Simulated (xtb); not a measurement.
# GFN2-xTB run of C2H5NSi (SMILES C=C1N[SiH2]1)

Aim: a structure relaxation of C2H5NSi. 

The results are computed with xtb 6.7.1.

7 further runs of the same task are left out: 7 set aside as unsound or not needed.

### Step 1. The structure to begin with

The species is C2H5NSi (9 atoms), meant as a singlet with charge 0. SMILES: `C=C1N[SiH2]1`. Geometry: relaxed at GFN2-xTB. The run starts from this shape.

Bond lengths: C1–C2 1.316 Å, C2–N3 1.401 Å, C2–Si4 1.848 Å, N3–Si4 1.733 Å, C1–H5 1.076 Å, C1–H6 1.080 Å, N3–H7 1.007 Å, Si4–H8 1.456 Å, Si4–H9 1.452 Å. Some angles: C1–C2–N3 136.2°, C1–C2–Si4 160.8°, N3–C2–Si4 62.7°, C2–N3–Si4 71.4°, C2–Si4–N3 45.9°, C2–C1–H5 121.3°, C2–C1–H6 121.8°, C2–N3–H7 127.5°, Si4–N3–H7 151.0°, C2–Si4–H8 119.3°.

### Step 2. A geometry optimisation at GFN2-xTB

Contents of xcontrol:

```
$chrg 0
$spin 0
$end
```

Contents of mol.xyz:

```xyz
9

C     -0.091180     1.278720    -1.112660
C     -0.077560     0.313060    -0.218390
N      0.760040    -0.078300     0.833940
Si    -0.502720    -1.253280     0.666280
H     -0.892020     1.369910    -1.824930
H      0.685940     2.027450    -1.153390
H      1.729550     0.160780     0.967570
H     -0.216430    -2.531940     0.031090
H     -1.395610    -1.286400     1.810480
```

On the command line:

```
$ xtb mol.xyz -I xcontrol --gfn 2 -o vtight > run.log 2> xtb.err
```

What it wrote:

```text
* xtb version 6.7.1
[...]
          :  # basis functions                  27          :
[...]
          :  # electrons                        22          :
[...]
          :  Hamiltonian                  GFN2-xTB          :
[...]
          :  net charge                          0          :
          :  unpaired electrons                  0          :
[...]
   *** convergence criteria satisfied after 13 iterations ***
[...]
   *** GEOMETRY OPTIMIZATION CONVERGED AFTER 4 ITERATIONS ***
[...]
   *** convergence criteria satisfied after 3 iterations ***
[...]
         ::                     SUMMARY                     ::
         :::::::::::::::::::::::::::::::::::::::::::::::::::::
         :: total energy             -11.408873305639 Eh    ::
         :: gradient norm              0.000075276177 Eh/a0 ::
         :: HOMO-LUMO gap              3.582901718425 eV    ::
         ::.................................................::
         :: SCC energy               -11.587091003586 Eh    ::
         :: -> isotropic ES            0.022876036128 Eh    ::
         :: -> anisotropic ES          0.004332947775 Eh    ::
         :: -> anisotropic XC          0.007474247011 Eh    ::
         :: -> dispersion             -0.004729327997 Eh    ::
         :: repulsion energy           0.178217697947 Eh    ::
         :: add. restraining           0.000000000000 Eh    ::
         :: total charge              -0.000000000000 e     ::
         :::::::::::::::::::::::::::::::::::::::::::::::::::::
[...]
        11        2.0000           -0.3432581              -9.3405 (HOMO)
        12                         -0.2115889              -5.7576 (LUMO)
[...]
     #   Z          covCN         q      C6AA      α(0)
     1   6 C        2.834    -0.137    31.498     9.197
     2   6 C        2.771    -0.025    28.619     8.761
     3   7 N        2.590    -0.309    27.974     7.855
     4  14 Si       3.543     0.444   100.642    19.335
     5   1 H        0.926     0.019     2.748     2.592
     6   1 H        0.926     0.026     2.646     2.544
     7   1 H        0.860     0.134     1.518     1.930
     8   1 H        0.920    -0.077     4.815     3.432
     9   1 H        0.921    -0.074     4.720     3.398
[...]
molecular dipole:
                 x           y           z       tot (Debye)
 q only:       -0.175      -0.616       0.236
   full:        0.038      -0.694       0.271       1.895
molecular quadrupole (traceless):
[...]
          | TOTAL ENERGY              -11.408873305639 Eh   |
          | GRADIENT NORM               0.000075276177 Eh/α |
          | HOMO-LUMO GAP               3.582901718425 eV   |
           -------------------------------------------------
[...]
```

Standard error:

```text
normal termination of xtb
```

It also wrote xtbopt.xyz:

```text
9
 energy: -11.408873305639 gnorm: 0.000075276177 xtb: 6.7.1
C           -0.09123779398926        1.27849485608745       -1.11290352272281
C           -0.07621633691564        0.31214877212444       -0.21957511672964
N            0.75984325712288       -0.07860913296984        0.83422980234451
Si          -0.50221817564140       -1.25400208396362        0.66551016049104
H           -0.89084057946233        1.36961700777014       -1.82623603862053
H            0.68462085418553        2.02854191088278       -1.15222245855341
H            1.72840092711000        0.16259469980050        0.96937285014989
H           -0.21970968851016       -2.53315698314772        0.03000770545549
H           -1.39263246389962       -1.28562904658413        1.81180661818545
```

It took 0.11 s on 1 thread of Intel Xeon at 2.50GHz (Skylake/Cascade Lake), shared host.

Step by step:

| step | energy from the first frame kept (eV) |
| --- | --- |
| 0 | 0.0000 |
| 1 | 0.0000 |
| 2 | 0.0000 |
| 3 | 0.0000 |

After the run. Bond lengths: C1–C2 1.316 Å, C2–N3 1.401 Å, C2–Si4 1.849 Å, N3–Si4 1.733 Å, C1–H5 1.075 Å, C1–H6 1.080 Å, N3–H7 1.007 Å, Si4–H8 1.456 Å, Si4–H9 1.452 Å. Some angles: C1–C2–N3 136.2°, C1–C2–Si4 160.8°, N3–C2–Si4 62.7°, C2–N3–Si4 71.4°, C2–Si4–N3 45.9°, C2–C1–H5 121.4°, C2–C1–H6 121.8°, C2–N3–H7 127.4°, Si4–N3–H7 151.1°, C2–Si4–H8 119.4°.

### Step 3. What came out

At GFN2-xTB:

```
                      quantity          value
       total energy at the end   -11.40887 Eh
                 dipole moment         1.90 D
                   HOMO energy       -9.34 eV
                   LUMO energy       -5.76 eV
                 HOMO–LUMO gap        3.58 eV
             dispersion energy  -12.42 kJ/mol
mean polarisability (D4 model)     59.0 bohr³
```

At the final geometry: Bond lengths: C1–C2 1.316 Å, C2–N3 1.401 Å, C2–Si4 1.849 Å, N3–Si4 1.733 Å, C1–H5 1.075 Å, C1–H6 1.080 Å, N3–H7 1.007 Å, Si4–H8 1.456 Å, Si4–H9 1.452 Å. Some angles: C1–C2–N3 136.2°, C1–C2–Si4 160.8°, N3–C2–Si4 62.7°, C2–N3–Si4 71.4°, C2–Si4–N3 45.9°, C2–C1–H5 121.4°, C2–C1–H6 121.8°, C2–N3–H7 127.4°, Si4–N3–H7 151.1°, C2–Si4–H8 119.4°. The optimisation took 4 steps and changed the energy by -0.000 eV. Mulliken charges run from -0.31 on N3 to +0.44 on Si4.
